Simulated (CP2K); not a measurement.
# PM6 run of CH5FGeOSi (SMILES [F][GeH]1[O]C[SiH2]1)

What is the energy difference between two shapes of CH5FGeOSi at PM6? 

The results are computed with CP2K 2026.2.

3 further runs of the same task are left out: 2 that didn't finish, 1 set aside as unsound or not needed.

## 1. The system as given

The species is CH5FGeOSi (10 atoms), meant as a singlet with charge 0. As SMILES, `[F][GeH]1[O]C[SiH2]1`. The shape comes from a force field and isn't a relaxed structure.

Bond lengths: F1–Ge2 1.767 Å, Ge2–O3 1.794 Å, O3–C4 1.527 Å, Ge2–Si5 2.234 Å, C4–Si5 1.853 Å, Ge2–H6 1.559 Å, C4–H7 1.089 Å, C4–H8 1.084 Å, Si5–H9 1.522 Å, Si5–H10 1.455 Å. Some angles: F1–Ge2–O3 109.7°, F1–Ge2–Si5 111.5°, O3–Ge2–Si5 80.9°, Ge2–O3–C4 100.3°, O3–C4–Si5 102.0°, Ge2–Si5–C4 76.8°, F1–Ge2–H6 119.6°, O3–Ge2–H6 112.6°, Si5–Ge2–H6 116.1°, O3–C4–H7 107.3°.

## 2. Energy and gradient at PM6

job.inp

```
&GLOBAL
    PROJECT_NAME job
    RUN_TYPE ENERGY_FORCE
    PRINT_LEVEL MEDIUM
&END
&FORCE_EVAL
    METHOD Quickstep
    &DFT
        &QS
            METHOD PM6
            EPS_DEFAULT 1.0E-10
            &SE
                &COULOMB
                    CUTOFF [angstrom] 50
                    RC_RANGE [angstrom] 0
                &END
                &EXCHANGE
                    CUTOFF [angstrom] 50
                    RC_RANGE [angstrom] 0
                &END
            &END
        &END
        # isolated system
        &POISSON
            PERIODIC NONE
            POISSON_SOLVER ANALYTIC
        &END
        # SCF settings
        &SCF
            SCF_GUESS ATOMIC
            EPS_SCF 1.0E-06
            MAX_SCF 150
            &DIAGONALIZATION
                ALGORITHM STANDARD
            &END
            &MIXING
                METHOD DIRECT_P_MIXING
                ALPHA 0.4
            &END
        &END
        # extra output
        &PRINT
            &MOMENTS
                PERIODIC F
                REFERENCE COM
                MAX_MOMENT 1
            &END
            &MO ON
                ENERGIES T
                OCCUPATION_NUMBERS T
                NDIGITS 6
                &EACH
                    QS_SCF 0
                &END
                ADD_LAST NUMERIC
            &END
            &HIRSHFELD OFF
            &END
        &END
    &END
    # structure
    &SUBSYS
        &CELL
            ABC 15.8 15.6 15.7
            PERIODIC NONE
        &END
        &COORD
            UNIT bohr
            F     -3.4701041    -0.8809903     3.6469824
            Ge    -2.5955388     0.2993326     0.6479871
            O     -1.3590910    -2.2168377    -1.2566679
            C      1.4371367    -1.5063007    -1.3010764
            Si     1.4641598     1.4552781     0.5665399
            H     -4.4629662     2.0288100    -0.8345031
            H      1.9535989    -1.1793781    -3.2652578
            H      2.5384691    -2.9933262    -0.4202751
            H      2.7227174     1.1727640     3.1365674
            H      1.9286545     3.7240833    -0.9146274
        &END
        &TOPOLOGY
            &CENTER_COORDINATES
            &END
        &END
    &END
    # extra output
    &PRINT
        &FORCES ON
        &END
    &END
&END
```

Launch:

```sh
OMP_NUM_THREADS=1 cp2k.psmp job.inp > job.out
```

What it wrote:

```text
CP2K| version string:                                       CP2K version 2026.2
[...]
 GLOBAL| Method name                                                        CP2K
[...]
 GLOBAL| Run type                                                   ENERGY_FORCE
[...]
                             - Atoms:                                         10
[...]
                             - Spherical basis functions:                     30
[...]
 Number of electrons:                                                         30
[...]
     1 P_Mix/Diag. 0.40E+00    0.0     0.79700486       -34.4908558727 -3.45E+01
[...]
    19 DIIS/Diag.  0.19E-06    0.0     0.00000049       -40.2835654817 -2.73E-12
  *** SCF run converged in    19 steps ***
  Core-core repulsion energy [eV]:                           1925.75557633257404
  Core Hamiltonian energy [eV]:                             -1831.42471186914941
  Two-electron integral energy [eV]:                        -2381.00485579339920
  Electronic energy [eV]:                                   -3021.92713976584901
  Total energy [eV]:                                        -1096.17156343327520
  Atomic reference energy [eV]:                              1102.51250383868432
  Heat of formation [kcal/mol]:                               146.22557110358383
[...]
 SE_DIPOLE| Moment [Debye]         -2.68644699      -3.81818165       1.58468126
 SE_DIPOLE| Derivative [a.u.]       0.00000000       0.00000000       0.00000000
 ENERGY| Total FORCE_EVAL ( QS ) energy [hartree]            -40.283565481701011
 FORCES| Atomic forces [hartree/bohr]
 FORCES|   Atom     x               y               z               |f|
 FORCES|      1 -8.94881316E-03 -1.46987289E-03 -6.84469741E-03   1.13618513E-02
 FORCES|      2 -1.81348002E-02  4.67528961E-02  1.23025936E-02   5.16338850E-02
 FORCES|      3  4.45435399E-02 -1.44844008E-02 -1.75369916E-02   5.00147067E-02
 FORCES|      4 -2.69218030E-02 -9.70093134E-03 -7.31264322E-03   2.95358476E-02
 FORCES|      5  4.42150844E-03  1.12091880E-02  3.71296966E-02   3.90360091E-02
 FORCES|      6 -3.93754919E-03 -2.11475147E-02  1.08525810E-02   2.40935714E-02
 FORCES|      7 -5.88814905E-04 -1.04593547E-02 -1.17388341E-02   1.57335638E-02
 FORCES|      8 -2.71117097E-04 -1.61426972E-02 -2.28240173E-03   1.63055063E-02
 FORCES|      9  2.66709375E-03  6.78231705E-03 -1.25308277E-02   1.44960290E-02
 FORCES|     10  7.17075543E-03  8.66037037E-03 -2.03847542E-03   1.14270351E-02
 FORCES| Sum    -7.49400542E-16 -3.81639165E-17 -9.71445147E-17
 FORCES| Total atomic force                                       7.56633804E-16
[...]
```

It took 1.2 s on 1 thread of Intel Xeon Platinum 8488C (Sapphire Rapids), shared host; peak memory 0.19 GiB.

## 3. The distorted shape at the same level

gas.inp

```
&GLOBAL
  PROJECT gas
  RUN_TYPE ENERGY_FORCE
  PRINT_LEVEL MEDIUM
&END GLOBAL
&FORCE_EVAL
  METHOD Quickstep
  &DFT
    &QS
      METHOD PM6
      EPS_DEFAULT 1.0E-10
      &SE
        &COULOMB
          CUTOFF [angstrom] 50
          RC_RANGE [angstrom] 0
        &END COULOMB
        &EXCHANGE
          CUTOFF [angstrom] 50
          RC_RANGE [angstrom] 0
        &END EXCHANGE
      &END SE
    &END QS
    # no periodic images
    &POISSON
      PERIODIC NONE
      POISSON_SOLVER ANALYTIC
    &END POISSON
    # SCF settings
    &SCF
      SCF_GUESS ATOMIC
      EPS_SCF 1.0E-06
      MAX_SCF 150
      &DIAGONALIZATION
        ALGORITHM STANDARD
      &END DIAGONALIZATION
      &MIXING
        METHOD DIRECT_P_MIXING
        ALPHA 0.4
      &END MIXING
    &END SCF
    &PRINT
      &MOMENTS
        PERIODIC F
        REFERENCE COM
        MAX_MOMENT 1
      &END MOMENTS
      &MO ON
        ENERGIES T
        OCCUPATION_NUMBERS T
        NDIGITS 6
        &EACH
          QS_SCF 0
        &END EACH
        ADD_LAST NUMERIC
      &END MO
      &HIRSHFELD OFF
      &END HIRSHFELD
    &END PRINT
  &END DFT
  &SUBSYS
    # box in angstrom
    &CELL
      ABC 15.8 15.6 15.9
      PERIODIC NONE
    &END CELL
    &COORD
      UNIT bohr
      F     -3.4006604    -0.9898593     3.8822382
      Ge    -2.6572554     0.1630588     0.6511354
      O     -1.4232397    -2.3752799    -1.3165986
      C      1.4042007    -1.4996980    -1.3927093
      Si     1.1630414     1.4340584     0.6085220
      H     -4.4007035     2.2382767    -0.8485078
      H      2.1588269    -1.2259598    -3.4979530
      H      2.7024520    -3.0747583    -0.5416446
      H      2.6134251     1.3094347     3.1908933
      H      1.8902968     3.8155838    -0.8687279
    &END COORD
    &TOPOLOGY
      &CENTER_COORDINATES
      &END CENTER_COORDINATES
    &END TOPOLOGY
  &END SUBSYS
  # extra output
  &PRINT
    &FORCES ON
    &END FORCES
  &END PRINT
&END FORCE_EVAL
```

Launch:

```sh
OMP_NUM_THREADS=1 cp2k.psmp -i gas.inp -o gas.out
```

What it wrote:

```text
CP2K| version string:                                       CP2K version 2026.2
[...]
 GLOBAL| Method name                                                        CP2K
[...]
 GLOBAL| Run type                                                   ENERGY_FORCE
[...]
                             - Atoms:                                         10
[...]
                             - Spherical basis functions:                     30
[...]
 Number of electrons:                                                         30
[...]
     1 P_Mix/Diag. 0.40E+00    0.0     0.79987469       -34.6741941569 -3.47E+01
[...]
    19 DIIS/Diag.  0.41E-06    0.0     0.00000079       -40.2559556790 -6.64E-12
  *** SCF run converged in    19 steps ***
  Core-core repulsion energy [eV]:                           1886.98431102686891
  Core Hamiltonian energy [eV]:                             -1826.73864283143598
  Two-electron integral energy [eV]:                        -2311.33186138115389
  Electronic energy [eV]:                                   -2982.40457352201292
  Total energy [eV]:                                        -1095.42026249514402
  Atomic reference energy [eV]:                              1102.51250383868432
  Heat of formation [kcal/mol]:                               163.55098369619438
[...]
 SE_DIPOLE| Moment [Debye]         -2.20655269      -3.64622676       1.92813639
 SE_DIPOLE| Derivative [a.u.]       0.00000000       0.00000000       0.00000000
 ENERGY| Total FORCE_EVAL ( QS ) energy [hartree]            -40.255955679051127
 FORCES| Atomic forces [hartree/bohr]
 FORCES|   Atom     x               y               z               |f|
 FORCES|      1 -5.29546790E-03  8.54805815E-03 -3.72990888E-02   3.86307301E-02
 FORCES|      2 -2.09921221E-02  4.39527239E-02  2.54009539E-02   5.49337746E-02
 FORCES|      3  5.63427378E-02  1.63389608E-03 -1.61860245E-02   5.86443613E-02
 FORCES|      4 -2.78508083E-04 -2.61046596E-02 -2.03447874E-02   3.30974500E-02
 FORCES|      5  3.28910033E-02  1.24092162E-02  2.25422284E-02   4.17607328E-02
 FORCES|      6  1.14678639E-03 -3.74728386E-02  1.89643531E-02   4.20139910E-02
 FORCES|      7 -2.49228057E-02 -1.12101907E-02  3.43548575E-02   4.38984152E-02
 FORCES|      8 -2.62020138E-02  1.48356010E-02 -1.32625123E-02   3.29018968E-02
 FORCES|      9 -7.71259289E-03  3.10483041E-03 -2.21359760E-02   2.36458346E-02
 FORCES|     10 -4.97701701E-03 -9.69663680E-03  7.96599612E-03   1.35000947E-02
 FORCES| Sum    -4.71844785E-16 -1.43288159E-15  1.80411242E-16
 FORCES| Total atomic force                                       1.51932069E-15
[...]
```

Run time: 1.3 s. Hardware: 1 thread of Intel Xeon Platinum 8488C (Sapphire Rapids), shared host; peak memory 0.19 GiB.

## 4. Results

At PM6:

| quantity | value |
| --- | --- |
| first shape: total energy | -40.28357 Eh |
| first shape: dipole moment | 4.93 D |
| first shape: HOMO energy | -9.06 eV |
| first shape: heat of formation at this unrelaxed shape | 146.2 kcal/mol |
| first shape: largest force on an atom | 2.655 eV/Å |
| distorted shape: total energy | -40.25596 Eh |
| distorted shape: dipole moment | 4.68 D |
| distorted shape: HOMO energy | -9.16 eV |
| distorted shape: heat of formation at this unrelaxed shape | 163.6 kcal/mol |
| distorted shape: largest force on an atom | 3.016 eV/Å |
| energy change with the atoms displaced | 0.751 eV |

With the atoms displaced the energy rises by 0.75 eV (17.3 kcal/mol). The first shape isn't relaxed at this level, so the change isn't measured from a minimum. The largest force (first shape) is 2.66 eV/Å: the shape isn't a stationary point for this species at this level.
